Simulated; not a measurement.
# Zn2Si3N: a trial structure relaxed, part 2 of 3

The task: take a trial cell of Zn2Si3N to zero force and stress.

DFT PBE, scalar-relativistic, plane waves, PAW. Earlier steps stand in the parts before.

### Step 4. Rough relaxation on the coarse mesh

The input, input.yaml:

```yaml
crystal:
  lattice:
    - [5.1948757, 0.0, 0.0]
    - [-2.59743785, 4.49889433, 0.0]
    - [0.0, 0.0, 3.94411611]
  atoms:
    - { symbol: Zn, position: [0.33333333, 0.66666667, 0.5] }
    - { symbol: Zn, position: [0.66666667, 0.33333333, 0.5] }
    - { symbol: Si, position: [0.5, 0.0, 0.0] }
    - { symbol: Si, position: [0.0, 0.5, 0.0] }
    - { symbol: Si, position: [0.5, 0.5, 0.0] }
    - { symbol: "N", position: [0.0, 0.0, 0.5], spin: 1.0 }
basis:
  ecutwfc: 420
kpoints:
  mp_grid: { grid: [6, 6, 4] }
hamiltonian:
  xc: pbe
scf:
  occupations: { method: gaussian, width: 0.1 }
  lower_state_search: "off"
output:
  forces: true
  stress: true
  eigenvalues: true
  populations: true
magnetization:
  spin_polarized: true
relax:
  adjacent_minimum: "off"
  f_tol: 0.04
  max_steps: 70
  cell: { stress_tol: 0.4 }
```

Run with:

```sh
$ dft run input.yaml --threads 1 --pin off --max-ram 2560MiB --backend cpu --events-out ev --progress --plain --runs-dir out
```

Standard output:

```text
Warning: RAYON_NUM_THREADS=1 ignored (pool sized by the plan → 1); use --threads N
Engine: dft, x86_64-unknown-linux-gnu
Pseudopotentials: kind: paw
Pseudopotential: Zn, paw, valence charge 12, recommended cutoff 420 eV (normal), Zn.paw
Pseudopotential: Si, paw, valence charge 4, recommended cutoff 420 eV (normal), Si.paw
Pseudopotential: N, paw, valence charge 5, recommended cutoff 420 eV (normal), N.paw
Functional definition: PBE
  parameter kappa = 0.804
  parameter beta = 0.06672455060314922
  exchange = pbe_x(kappa = kappa, mu = beta*pi^2/3)
  correlation = pbe_c(beta = beta)
Crystal: 6 atoms, lattice volume = 92.179 Å³
Basis set: ecut = 420 eV, 1783 PW (Γ), exchange–correlation on 72×72×54 points (8 copies of the dense FFT grid, shifted against one another)
Bands: 27, of which v1, the nominal top of the filled ones, is band 21 counted from 1 (20 counted from 0)
Symmetry: 24 space group operations
Space group: P6/mmm (ITA 191), of the structure as read, at distance tolerance 4.5e-5 Å
Magnetic group: BNS 191.233 (UNI 1463), of the structure as read, at distance tolerance 4.5e-5 Å
k-points: 21 of 144
Non-local potential: Zn, projectors of the file, l = 0: 2, l = 1: 2, l = 2: 3, l = 3: 1
Non-local potential: Si, projectors of the file, l = 0: 2, l = 1: 2, l = 2: 2
Non-local potential: N, projectors of the file, l = 0: 2, l = 1: 2, l = 2: 1
PAW form: soft (Blöchl's): semilocal exchange-correlation on the pseudo side does not see the compensation charge
PAW one-centre angular grid: Zn, 590 points (default); XC on 64 Gauss nodes
PAW one-centre angular grid: Si, 110 points (default); XC on 64 Gauss nodes
PAW one-centre angular grid: N, 110 points (default); XC on 64 Gauss nodes
Starting moments: Σ|m| = 1 μB on 1 of 6 sites
Initial wavefunctions: pseudopotential atomic-orbital guess
Functional: x = pbe(κ = 0.804, μ = 0.2195149727645171), c = pbe(β = 0.06672455060314922)
SCF iter   1: F=—  HF=-8923.803124 eV  |F-HF|=—  |Δ(HF+E_count)|=         —  Δρ=4.79e-2 (↑4.79e-2 ↓4.79e-2)  dr2=1.79e1  dr2_m=3.56e-3  M=1.119 μB ∫|m|=1.165 μB  β_m=1.00  ethr=3.10e-3  ⟨swp⟩=7.2  Hψ=5995  notcnv=0
preconditioner: auto → Kerker (q_TF=auto, 2.384 Å⁻¹)  [metal: Δε(μ)=0.039 eV  Ē_g=9.056 eV  σ=0.100 eV  W_gap=0.22  n_scr=20 (ndim 8)  ℏωp=24.8 eV  f_vac=0.000  D(μ)=4.84/eV (n_scr^D=44)]
spin=Collinear: Kerker preconditioning applied to the charge; magnetization (m = ρ↑ − ρ↓) channel mixes plain (no charge-response kernel on spin).
SCF iter   2: F=—  HF=-8922.327543 eV  |F-HF|=—  |Δ(HF+E_count)|=    1.48e0  Δρ=2.75e-2 (↑2.75e-2 ↓1.19e-2)  dr2=1.06e0  dr2_m=1.65e-1  M=1.431 μB ∫|m|=1.535 μB  β_m=1.00  ethr=3.10e-3  ⟨swp⟩=2.8  Hψ=2662  notcnv=0  defer=34
SCF iter   3: F=—  HF=-8922.310574 eV  |F-HF|=—  |Δ(HF+E_count)|=   1.70e-2  Δρ=1.59e-2 (↑1.54e-2 ↓1.59e-2)  dr2=6.24e-1  dr2_m=1.28e-1  M=1.824 μB ∫|m|=1.941 μB  β_m=1.00  ethr=2.58e-3  ⟨swp⟩=2.0  Hψ=1899  notcnv=0  defer=33
SCF iter   4: F=—  HF=-8922.202638 eV  |F-HF|=—  |Δ(HF+E_count)|=   1.08e-1  Δρ=5.52e-3 (↑5.52e-3 ↓3.55e-3)  dr2=1.61e-2  dr2_m=1.49e-2  M=1.910 μB ∫|m|=2.082 μB  β_m=1.00  ethr=1.52e-3  ⟨swp⟩=2.2  Hψ=2251  notcnv=0  defer=46
SCF iter   5: F=—  HF=-8922.232466 eV  |F-HF|=—  |Δ(HF+E_count)|=   2.98e-2  Δρ=2.98e-3 (↑2.72e-3 ↓2.98e-3)  dr2=1.65e-2  dr2_m=4.70e-3  M=1.964 μB ∫|m|=2.163 μB  β_m=0.30  ethr=3.91e-5  ⟨swp⟩=2.2  Hψ=2238  notcnv=0  defer=42
Mixer restart at iter 5: flushing history
spin-set hold released at iteration 5 (site moments contracting): the magnetisation degrees of freedom join the quasi-Newton model from the next iteration; the mixer history was flushed
SCF iter   6: F=—  HF=-8922.256860 eV  |F-HF|=—  |Δ(HF+E_count)|=   2.44e-2  Δρ=2.55e-3 (↑2.55e-3 ↓2.43e-3)  dr2=1.22e-2  dr2_m=3.78e-3  M=1.974 μB ∫|m|=2.180 μB  β_m=0.65  ethr=3.91e-5  ⟨swp⟩=1.4  Hψ=1108  notcnv=0  defer=42
SCF iter   7: F=—  HF=-8922.284706 eV  |F-HF|=—  |Δ(HF+E_count)|=   2.78e-2  Δρ=1.39e-3 (↑6.06e-4 ↓1.39e-3)  dr2=7.35e-3  dr2_m=5.07e-4  M=2.020 μB ∫|m|=2.251 μB  β_m=0.79  ethr=2.98e-5  ⟨swp⟩=2.0  Hψ=2050  notcnv=0  defer=42
SCF iter   8: F=—  HF=-8922.284234 eV  |F-HF|=—  |Δ(HF+E_count)|=   4.72e-4  Δρ=6.56e-4 (↑6.56e-4 ↓3.89e-4)  dr2=1.06e-3  dr2_m=1.86e-5  M=2.010 μB ∫|m|=2.247 μB  β_m=0.89  ethr=1.79e-5  ⟨swp⟩=1.5  Hψ=1181  notcnv=0  defer=42
SCF iter   9: F=—  HF=-8922.284219 eV  |F-HF|=—  |Δ(HF+E_count)|=   1.53e-5  Δρ=1.59e-4 (↑1.43e-4 ↓1.59e-4)  dr2=1.49e-4  dr2_m=1.22e-6  M=2.011 μB ∫|m|=2.249 μB  β_m=0.94  ethr=2.58e-6  ⟨swp⟩=2.0  Hψ=1999  notcnv=0  defer=42
SCF iter  10: F=—  HF=-8922.284305 eV  |F-HF|=—  |Δ(HF+E_count)|=   8.61e-5  Δρ=2.43e-4 (↑2.26e-4 ↓2.43e-4)  dr2=1.21e-4  dr2_m=1.59e-6  M=2.009 μB ∫|m|=2.247 μB  β_m=0.69  ethr=3.62e-7  ⟨swp⟩=2.0  Hψ=1899  notcnv=0  defer=42
SCF iter  11: F=—  HF=-8922.284240 eV  |F-HF|=—  |Δ(HF+E_count)|=   6.51e-5  Δρ=4.05e-5 (↑4.05e-5 ↓3.58e-5)  dr2=6.66e-6  dr2_m=3.42e-7  M=2.009 μB ∫|m|=2.247 μB  β_m=0.85  ethr=2.96e-7  ⟨swp⟩=2.1  Hψ=1849  notcnv=0  defer=42
SCF iter  12: F=—  HF=-8922.284243 eV  |F-HF|=—  |Δ(HF+E_count)|=   3.58e-6  Δρ=2.05e-5 (↑2.05e-5 ↓2.01e-5)  dr2=1.81e-6  dr2_m=7.10e-9  M=2.009 μB ∫|m|=2.247 μB  β_m=0.92  ethr=1.63e-8  ⟨swp⟩=2.0  Hψ=1949  notcnv=0  defer=42
SCF iter  13: F=—  HF=-8922.284244 eV  |F-HF|=—  |Δ(HF+E_count)|=   5.31e-7  Δρ=5.36e-6 (↑5.36e-6 ↓5.19e-6)  dr2=1.13e-7  dr2_m=9.01e-10  M=2.009 μB ∫|m|=2.247 μB  β_m=0.96  ethr=4.40e-9  ⟨swp⟩=2.4  Hψ=1949  notcnv=0  defer=42
SCF iter  14: F=-8922.284244 eV  HF=-8922.284244 eV  |F-HF|=6.11e-10  |Δ(HF+E_count)|=   4.15e-8  Δρ=2.73e-6 (↑1.60e-6 ↓2.73e-6)  dr2=1.32e-8  dr2_m=2.12e-9  M=2.009 μB ∫|m|=2.247 μB  ethr=2.44e-10  ⟨swp⟩=8.4  Hψ=4254  notcnv=0
the search or the solves at the SCF's close seem to have found levels that the self-consistency loop had missed (the run counts 1). By its estimate they hold under 1e-12 electrons; where the run keeps them, the occupations were computed again with them
SCF 1 converged in 14 iterations: F = -8922.284244 eV  dr2 = 1.32e-8
relax step   1: F+E_penalty+E_count = -8922.28424377 eV  Δ(F+E_penalty+E_count) = +0.000e0 eV  max|allowed force component| = 5.860e-17 eV/Å  Δτ_max = 0.0000 Å  P = +6.348 GPa  Ω = 92.179 Å³  (14 SCF iters, dr2 threshold 1.00e-7 eV, accepted)
[... from here on, the SCF cycles and remarks between the steps are left out ...]
relax step   2: F+E_penalty+E_count = -8922.67525323 eV  Δ(F+E_penalty+E_count) = -3.910e-1 eV  max|allowed force component| = 9.637e-18 eV/Å  Δτ_max = 0.0000 Å  P = +2.978 GPa  Ω = 94.031 Å³  energy of the carried Pulay correction = -1.853e-3 eV  (8 SCF iters, dr2 threshold 6.00e-7 eV, accepted)
relax step   3: F+E_penalty+E_count = -8922.87794080 eV  Δ(F+E_penalty+E_count) = -2.027e-1 eV  max|allowed force component| = 2.035e-16 eV/Å  Δτ_max = 0.0000 Å  P = +1.249 GPa  Ω = 94.441 Å³  energy of the carried Pulay correction = -2.264e-3 eV  (9 SCF iters, dr2 threshold 6.00e-7 eV, accepted)
relax step   4: F+E_penalty+E_count = -8922.91823819 eV  Δ(F+E_penalty+E_count) = -4.030e-2 eV  max|allowed force component| = 1.110e-16 eV/Å  Δτ_max = 0.0000 Å  P = +0.356 GPa  Ω = 94.838 Å³  energy of the carried Pulay correction = -2.658e-3 eV  (8 SCF iters, dr2 threshold 6.00e-7 eV, accepted)
relax step   5: F+E_penalty+E_count = -8922.92814063 eV  Δ(F+E_penalty+E_count) = -9.902e-3 eV  max|allowed force component| = 1.156e-16 eV/Å  Δτ_max = 0.0000 Å  P = +0.075 GPa  Ω = 94.728 Å³  energy of the carried Pulay correction = -2.553e-3 eV  (8 SCF iters, dr2 threshold 6.00e-7 eV, accepted)
relax step   6: F+E_penalty+E_count = -8922.93443620 eV  Δ(F+E_penalty+E_count) = -6.296e-3 eV  max|allowed force component| = 1.766e-16 eV/Å  Δτ_max = 0.0000 Å  P = +0.119 GPa  Ω = 94.207 Å³  energy of the carried Pulay correction = -2.044e-3 eV  (8 SCF iters, dr2 threshold 6.00e-7 eV, accepted)
relax step   7: F+E_penalty+E_count = -8922.97160471 eV  Δ(F+E_penalty+E_count) = -3.717e-2 eV  max|allowed force component| = 2.159e-17 eV/Å  Δτ_max = 0.0000 Å  P = +1.164 GPa  Ω = 92.633 Å³  energy of the carried Pulay correction = -4.900e-4 eV  (10 SCF iters, dr2 threshold 6.00e-7 eV, accepted)
relax step   8: F+E_penalty+E_count = -8922.97864385 eV  Δ(F+E_penalty+E_count) = -7.039e-3 eV  max|allowed force component| = 7.093e-17 eV/Å  Δτ_max = 0.0000 Å  P = -0.074 GPa  Ω = 94.077 Å³  energy of the carried Pulay correction = -1.928e-3 eV  (8 SCF iters, dr2 threshold 6.00e-7 eV, accepted)
relax step   9: F+E_penalty+E_count = -8922.97724734 eV  Δ(F+E_penalty+E_count) = +1.397e-3 eV  max|allowed force component| = 4.055e-16 eV/Å  Δτ_max = 0.0000 Å  P = -0.511 GPa  Ω = 94.481 Å³  energy of the carried Pulay correction = -2.324e-3 eV  (8 SCF iters, dr2 threshold 4.13e-7 eV, rejected (line search))
relax step  10: F+E_penalty+E_count = -8922.97928513 eV  Δ(F+E_penalty+E_count) = -6.413e-4 eV  max|allowed force component| = 3.670e-16 eV/Å  Δτ_max = 0.0000 Å  P = +0.026 GPa  Ω = 93.936 Å³  energy of the carried Pulay correction = -1.789e-3 eV  (11 SCF iters, accepted)
relax step  11: F+E_penalty+E_count = -8923.07221249 eV  Δ(F+E_penalty+E_count) = -9.293e-2 eV  max|allowed force component| = 3.593e-16 eV/Å  Δτ_max = 0.0000 Å  P = +1.023 GPa  Ω = 93.936 Å³  stress off target by 2.79e0 GPa  SCF on the basis re-selected at this cell (its energy is not comparable with the rows above)  (9 SCF iters)
relax step  12: F+E_penalty+E_count = -8923.09555932 eV  Δ(F+E_penalty+E_count) = -2.335e-2 eV  max|allowed force component| = 8.481e-17 eV/Å  Δτ_max = 0.0000 Å  P = +0.583 GPa  Ω = 95.073 Å³  energy of the carried Pulay correction = -1.078e-3 eV  (8 SCF iters, dr2 threshold 6.00e-7 eV, accepted)
relax step  13: F+E_penalty+E_count = -8923.10067239 eV  Δ(F+E_penalty+E_count) = -5.113e-3 eV  max|allowed force component| = 1.110e-16 eV/Å  Δτ_max = 0.0000 Å  P = +0.072 GPa  Ω = 96.366 Å³  energy of the carried Pulay correction = -2.427e-3 eV  (7 SCF iters, dr2 threshold 6.00e-7 eV, accepted)
relax step  14: F+E_penalty+E_count = -8923.10374495 eV  Δ(F+E_penalty+E_count) = -3.073e-3 eV  max|allowed force component| = 1.110e-16 eV/Å  Δτ_max = 0.0000 Å  P = +0.079 GPa  Ω = 96.366 Å³  stress off target by 1.79e-1 GPa  SCF on the basis re-selected at this cell (its energy is not comparable with the rows above)  (6 SCF iters)
basis re-selected at this cell: Δ(F+E_penalty+E_count) = -3.073e-3 eV, ΔP = +0.006 GPa vs the last step (what re-selecting the basis moved, of the pressure what is left beyond the Pulay correction that the steps carried, after the strain that the cell walked since its last selection, with what the two solves' SCF thresholds leave and, on support functions, any second-order correction that the steps lacked; it is no measure of the basis error at this ecutwfc). This SCF's stress stands 1.79e-1 GPa from its target on what of the cell is left free (relax.cell.stress_tol is 4.00e-1 GPa) and its largest allowed force component is 1.11e-16 eV/Å (relax.f_tol is 4.00e-2 eV/Å): within both
SCF converged after 6 iterations
Magnetization: 0.9450 μB (20.9725 up, 20.0275 down)
Absolute magnetization: 1.3634 μB (∫|ρ↑−ρ↓|, with the PAW one-centre terms)
Spin contamination: 0.2280 ħ² per cell (⟨S²⟩ above its minimum at these occupations)
Per-site moments (μB) at R_I (Å): [(-0.017382808148652694, 1.1182292568736283), (-0.017382808148652968, 1.1182292568736283), (-0.016527953382453556, 0.9684149437075567), (-0.016527953382453605, 0.9684149437075567), (-0.01652795338245359, 0.9684149437075567), (1.0565541823412792, 1.1182292568736283)]
Free energy (F): -8923.103745 eV
Harris-Foulkes:  -8923.103745 eV  (|F-HF|=1.05e-9)
Internal energy: -8923.091287 eV  (E = F + TS)
E sigma→0 (E₀):  -8923.097516 eV
Entropy (-TS):   -0.012458 eV (-2.076 meV/atom)
Fermi energy:    7.810419 eV
--- Per-component energies (eV) ---
  E_band       = 70.619162
  E_kinetic    = 502.785924
  E_local      = -4273.260267  (includes V_loc(G=0)·N_el)
  E_nonlocal   = 1351.406087
  E_hartree    = 1810.663836
  E_xc         = -497.309008
  E_vxc        = -316.570298  (∫ρ·V_xc dr)
  E_paw        = -5317.167447  (= ΣΔE_a)
  E_vpaw       = -815.069728  (= ΣTr[D̂ρ^β])
  E_aug_tail   = -0.000617  (compensation charges beyond the density's cutoff)
  E_ewald      = -2500.209794
  E_smearing   = -0.012458  (= −TS)
  E_closure    = 0.000000  (closes the sum)
  Σ components = -8923.103745   (vs F -8923.103745, Δ=0.00e0)
--- Forces (eV/Å), atoms counted from 1 ---
  atom   1  Zn    -0.00000000    -0.00000000     0.00000000
  atom   2  Zn    -0.00000000     0.00000000     0.00000000
  atom   3  Si     0.00000000     0.00000000     0.00000000
  atom   4  Si     0.00000000     0.00000000     0.00000000
  atom   5  Si    -0.00000000     0.00000000     0.00000000
  atom   6  N      0.00000000     0.00000000     0.00000000
  max |Σ_I F_I| component: 5.55e-17 eV/Å
--- Stress (GPa, compression-positive) ---
        0.179499       0.000000       0.000000
       -0.000000       0.179499       0.000000
        0.000000       0.000000      -0.122583
  P = ⅓ Tr σ = 0.0788 GPa (0.788 kbar)
--- Band table (eV; the first three rows and the last of 42) ---
  k-point 0 ↑: bands = ["-5.8819", "-4.1180", "0.2731", "0.6234", "0.6234", "0.7145", "0.7145", "0.7680", "0.7706", "0.7706", "0.9601", "0.9601", "2.1714", "2.5761", "3.9964", "3.9964", "4.4539", "4.9083", "4.9083", "6.6440", "6.8455", "6.8455", "10.0511", "10.8106", "10.8106", "10.9420", "11.5098"]
  k-point 1 ↑: bands = ["-5.7441", "-4.2371", "0.4881", "0.5694", "0.5694", "0.6304", "0.7256", "0.7256", "0.7778", "0.7778", "0.9492", "0.9492", "1.7634", "1.8997", "4.2724", "4.2724", "5.1305", "5.1305", "5.5298", "6.4928", "6.4928", "7.3267", "8.9543", "8.9881", "8.9881", "11.3026", "13.7808"]
  k-point 2 ↑: bands = ["-5.5712", "-4.3948", "0.4198", "0.5237", "0.5237", "0.7310", "0.7310", "0.7860", "0.7860", "0.8571", "0.9375", "0.9375", "1.4371", "1.4713", "4.6131", "4.6131", "5.6126", "5.6126", "5.6810", "5.8883", "5.8883", "8.0427", "8.0427", "8.4354", "10.2270", "10.5629", "11.9814"]
[... 1 line left out ...]
--- Relaxed structure (12 steps of the walk, 11 accepted, 2 SCFs on fresh bases) ---
  F+E_penalty+E_count = -8923.10374495 eV   max|allowed force component| = 1.110e-16 eV/Å   (the final SCF, on the basis selected at the relaxed cell)
  cell:  # Å, volume = 96.3658 Å³
    - [4.695345181612397, -4.429643347546057e-34, -1.7642665755284073e-17]
    - [-2.3476725908061984, 4.066288206813194, 8.821332877642036e-18]
    - [-1.3394877224016372e-17, 2.242084788832225e-33, 5.04727765845816]
  atoms:
    - { symbol: Zn, position: [0.33333333333333326, 0.6666666666666665, 0.4999999999999999] }
    - { symbol: Zn, position: [0.6666666666666666, 0.33333333333333326, 0.4999999999999999] }
    - { symbol: Si, position: [0.5, 1.8751217025918386e-34, 3.851859888774472e-34] }
    - { symbol: Si, position: [-2.7755575615628914e-17, 0.49999999999999994, -1.925929944387236e-34] }
    - { symbol: Si, position: [0.5, 0.49999999999999994, 1.925929944387236e-34] }
    - { symbol: N, position: [5.7777898331617076e-34, -1.3177133486703654e-34, 0.4999999999999999] }
--- Löwdin populations: 6 sites ---
  site symbol       q [e]    m [muB]
     0     Zn     10.9797    -0.0183
     1     Zn     10.9797    -0.0183
     2     Si      4.1618    -0.0537
     3     Si      4.1618    -0.0537
     4     Si      4.1618    -0.0537
     5      N      5.8465     1.1915
  spilling = 0.017288 (of n_electrons = 41.000000)
```


Relaxation path:

```
step  E - E(step 1) (eV/cell)  largest force component (eV/Å)  pressure (GPa)  volume (Å³)
   1                   0.0000                          0.0000            6.35        92.18
   2                  -0.3910                          0.0000            2.98        94.03
   3                  -0.5937                          0.0000            1.25        94.44
   4                  -0.6340                          0.0000            0.36        94.84
   5                  -0.6439                          0.0000            0.07        94.73
   6                  -0.6502                          0.0000            0.12        94.21
   7                  -0.6874                          0.0000            1.16        92.63
   8                  -0.6944                          0.0000           -0.07        94.08
   9                  -0.6930                          0.0000           -0.51        94.48
  10                  -0.6950                          0.0000            0.03        93.94
  11                  -0.7880                          0.0000            1.02        93.94
  12                  -0.8113                          0.0000            0.58        95.07
  13                  -0.8164                          0.0000            0.07        96.37
  14                  -0.8195                          0.0000            0.08        96.37
```

Step 1 is the start. Steps 11, 14 each repeat the geometry before them on a plane-wave basis chosen anew, so the energy can jump there without any move. Step 9 was tried and not accepted.

|  | before | after | change |
| --- | --- | --- | --- |
| a (Å) | 5.195 | 4.695 | -9.6 % |
| b (Å) | 5.195 | 4.695 | -9.6 % |
| c (Å) | 3.944 | 5.047 | +28.0 % |
| volume (Å³/atom) | 15.36 | 16.06 | +4.5 % |
| shortest distance (Å) | 2.477 | 2.348 | -5.2 % |
| space group (0.01 Å) | P6/mmm | P6/mmm | same |

Forces and stress were held to the start's 24 operations: a distortion of lower symmetry was not tested.

Per atom:

```
atom  moment in the atom's sphere (μB)  Löwdin electrons
 Zn1                             -0.02             10.98
 Zn2                             -0.02             10.98
 Si3                             -0.02              4.16
 Si4                             -0.02              4.16
 Si5                             -0.02              4.16
  N6                              1.06              5.85
```

The Löwdin counts miss 0.71 of the 41 electrons, which the atomic orbitals do not span, so they are no charges.

[end of part 2 of 3]

Wall-clock times with 6 atoms in the input, where recorded: PBE single point (2 runs), 7.8 to 31 s each; PBE cell relaxation, 5.6 min. They ran on one thread of AMD EPYC 7571. This isn't a like-for-like benchmark. The hosts were shared, and the program was a development build.
